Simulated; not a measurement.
# RuN₂ (singlet): the correlation ladder at a displaced geometry (v1), def2-SVP

The task here is to estimate one member of a computed series from the others.

Program: an electronic-structure code, Gaussian basis. Level of theory: def2-SVP, core rule «outside noble gas», up to 6 orbitals frozen. These are calculated values, not measurements.

The runs, in order: UHF; CCSD(T) on RHF; CCSD(T) on UHF; CISD; CCSDT(Q) on RHF; CASSCF and NEVPT2, 8 electrons in 8 orbitals.

8 further runs of the same task are left out: 2 that didn't finish, 6 set aside as unsound or not needed.

## The system

The geometry is a PBE0/def2-TZVP stationary point (not a proven minimum) with its atoms shifted at random (size 0.040 Å). No spin-orbit coupling is included. Elements past krypton take def2 core potentials.

3 atoms, charge 0, spin multiplicity 1.

Atoms are counted from 1 here; the program's logs count them from 0.

Bond lengths: Ru1–N2 1.812 Å, N2–N3 1.167 Å. Angles: Ru1–N2–N3 175.8°.

The first run:

Input file in.yaml:

```yaml
crystal:
  periodic: [false, false, false]
  atoms:
    - {symbol: Ru, position_ang: [-0.015433, -0.009008, 1.596040]}
    - {symbol: N, position_ang: [-0.016266, -0.025151, -0.215713]}
    - {symbol: N, position_ang: [0.031698, 0.034159, -1.380327]}
basis:
  gaussian: {orbitals: def2-SVP}
magnetization: {spin_polarized: true, initial_magnetization: 0}
hamiltonian: {xc: hf}
output: {orbitals: {seedname: orbitals}}
```

On the command line:

```console
> dft run in.yaml --threads 1 --pin off --events-out ev --progress --plain --max-ram 2393MiB
```

Steps of the session up to this table: UHF; CCSD(T) on RHF; CCSD(T) on UHF; CISD; CCSDT(Q) on RHF; CASSCF and NEVPT2, 8 electrons in 8 orbitals.

One of the session's tables, all rows but one given; the rest of the session is left out.

| method | from RCCSDT(Q) (kcal/mol) |
| --- | --- |
| RMP2 | +27.63 |
| UMP2 | +13.01 |
| RCCSD | +35.09 |
| UCCSD | ? |
| RCCSD(T) | +10.02 |
| UCCSD(T) | -7.13 |
| RCCSDT | +5.57 |
| RCCSDT(Q) | 0 |

Estimate the missing values for UCCSD.

**Answer.** from RCCSDT(Q) (kcal/mol): +15.81. In the column «from RCCSDT(Q) (kcal/mol)» it lies between UMP2 (+13.01) and RMP2 (+27.63).

Not comparable, so not listed: CISD (they don't share determinant, frozen orbitals or solution with the rows shown, or repeat one).

Left out of the table: CASSCF frontier, NEVPT2 frontier (the active space lost an orbital or holds another state than full CI finds).

Caveats from the session: The determinant is far from a pure spin state, so its energy mixes those of several spin states (harmless only where they are near-degenerate, as at dissociation). Left out of the table: RHF, UHF (another determinant or state than the rows shown). The program flags UCCSD(T) as in doubt, so those rows may rest on another solution; read them beside their warnings. Warnings: restricted reference is unstable; spin contamination; coupled cluster took another determinant than the lowest; large T1 diagnostic. Restricted and unrestricted rows rest on different reference determinants; where their highest levels disagree by more than a few hundredths of an eV, they describe different states and don't form one ladder. Warnings in the runs' records: other amplitudes, passed over end.

Time and hardware: 6 timed runs behind this (inputs of 3 atoms) took 14 s to 3.7 min of wall time each (median 44 s), on one thread of Arm Neoverse V2. For example: CCSDT(Q)/def2-SVP, 2.1 min; CCSD(T)/def2-SVP (2 runs), 29 s to 3.7 min each. The times give a sense of scale, and aren't a controlled comparison. The hosts were shared with other jobs. The program was a development build.
